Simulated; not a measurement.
# BaBe6H12: a trial structure relaxed

Where does this trial cell of BaBe6H12 go when cell and atoms are let free?

Method: DFT PBE, scalar-relativistic, plane waves, PAW.

## Step 1: The system as given

The structure is cubic, space group Im-3m (No. 229). Conventional cell: a = 6.753 Å, b = 6.753 Å, c = 6.753 Å, α = 90.00°, β = 90.00°, γ = 90.00°. Ba (site symmetry m-3m) has 36 H at 3.58 Å and 24 Be at 3.78 Å as nearest neighbours. Be (site symmetry -4m2) is surrounded by 4 H at 1.19 Å. H (site symmetry mm2) is surrounded by 2 Be at 1.19 Å.

As a file:

```
Ba Be H
1.0
    -3.37666    3.37666    3.37666
     3.37666   -3.37666    3.37666
     3.37666    3.37666   -3.37666
Ba Be H
1 6 12
Direct
  0.00000 0.00000 0.00000
  0.75000 0.25000 0.50000
  0.25000 0.75000 0.50000
  0.50000 0.25000 0.75000
  0.75000 0.50000 0.25000
  0.50000 0.75000 0.25000
  0.25000 0.50000 0.75000
  0.62500 0.25000 0.62500
  0.75000 0.37500 0.37500
  0.62500 0.00000 0.37500
  0.00000 0.37500 0.62500
  0.37500 0.00000 0.62500
  0.00000 0.62500 0.37500
  0.37500 0.75000 0.37500
  0.25000 0.62500 0.62500
  0.62500 0.37500 0.00000
  0.37500 0.37500 0.75000
  0.62500 0.62500 0.25000
  0.37500 0.62500 0.00000
```

A structure generator made this guess: 4-connected net, bridging atoms on its edges, guests in its cages (Im-3m, No. 229). Its size is a rough estimate.

## Step 2: A first look at the guess

The input, input.yaml:

```yaml
crystal:
  lattice:
    - [-3.37665516, 3.37665516, 3.37665516]
    - [3.37665516, -3.37665516, 3.37665516]
    - [3.37665516, 3.37665516, -3.37665516]
  atoms:
    - { symbol: Ba, position: [0.0, 0.0, 0.0] }
    - { symbol: Be, position: [0.75, 0.25, 0.5] }
    - { symbol: Be, position: [0.25, 0.75, 0.5] }
    - { symbol: Be, position: [0.5, 0.25, 0.75] }
    - { symbol: Be, position: [0.75, 0.5, 0.25] }
    - { symbol: Be, position: [0.5, 0.75, 0.25] }
    - { symbol: Be, position: [0.25, 0.5, 0.75] }
    - { symbol: H, position: [0.625, 0.25, 0.625] }
    - { symbol: H, position: [0.75, 0.375, 0.375] }
    - { symbol: H, position: [0.625, 0.0, 0.375] }
    - { symbol: H, position: [0.0, 0.375, 0.625] }
    - { symbol: H, position: [0.375, 0.0, 0.625] }
    - { symbol: H, position: [0.0, 0.625, 0.375] }
    - { symbol: H, position: [0.375, 0.75, 0.375] }
    - { symbol: H, position: [0.25, 0.625, 0.625] }
    - { symbol: H, position: [0.625, 0.375, 0.0] }
    - { symbol: H, position: [0.375, 0.375, 0.75] }
    - { symbol: H, position: [0.625, 0.625, 0.25] }
    - { symbol: H, position: [0.375, 0.625, 0.0] }
basis:
  ecutwfc: 420
kpoints:
  mp_grid: { grid: [4, 4, 4] }
hamiltonian:
  xc: pbe
scf:
  occupations: { method: gaussian, width: 0.1 }
  lower_state_search: "off"
output:
  forces: true
  stress: true
  eigenvalues: true
```

The run is started by

```bash
> dft run input.yaml --threads 1 --pin off --max-ram 2048MiB --backend cpu --events-out ev --progress --plain --runs-dir out
```

Log (excerpt; [...] marks lines left out):

```text
[...]
SCF converged after 7 iterations
Free energy (F): -6685.848217 eV
[...]
E sigma→0 (E₀):  -6685.833052 eV
Entropy (-TS):   -0.030330 eV (-1.596 meV/atom)
Fermi energy:    6.298188 eV
[...]
--- Forces (eV/Å), atoms counted from 1 ---
  atom   1  Ba    -0.00000000     0.00000000    -0.00000000
  atom   2  Be     0.00000000     0.00000000     0.00000000
  atom   3  Be     0.00000000     0.00000000     0.00000000
  atom   4  Be     0.00000000    -0.00000000     0.00000000
  atom   5  Be    -0.00000000    -0.00000000     0.00000000
  atom   6  Be     0.00000000     0.00000000    -0.00000000
  atom   7  Be     0.00000000     0.00000000     0.00000000
  atom   8  H      0.71150071     0.00000000     0.71150071
[...]
--- Stress (GPa, compression-positive) ---
       33.753482       0.000000       0.000000
       -0.000000      33.753482       0.000000
        0.000000       0.000000      33.753482
  P = ⅓ Tr σ = 33.7535 GPa (337.535 kbar)
--- Band table (eV; the first three rows and the last of 8) ---
[...]
```

Wall time 2.5 s (1 thread of Intel Xeon Platinum 8488C (Sapphire Rapids), shared host); peak memory 0.45 GiB.

From the probe: pressure 33.8 GPa, largest force 1.01 eV/Å, gap on this mesh none (metal). A cheap, loose relaxation comes first.

[end of part 1 of 3]
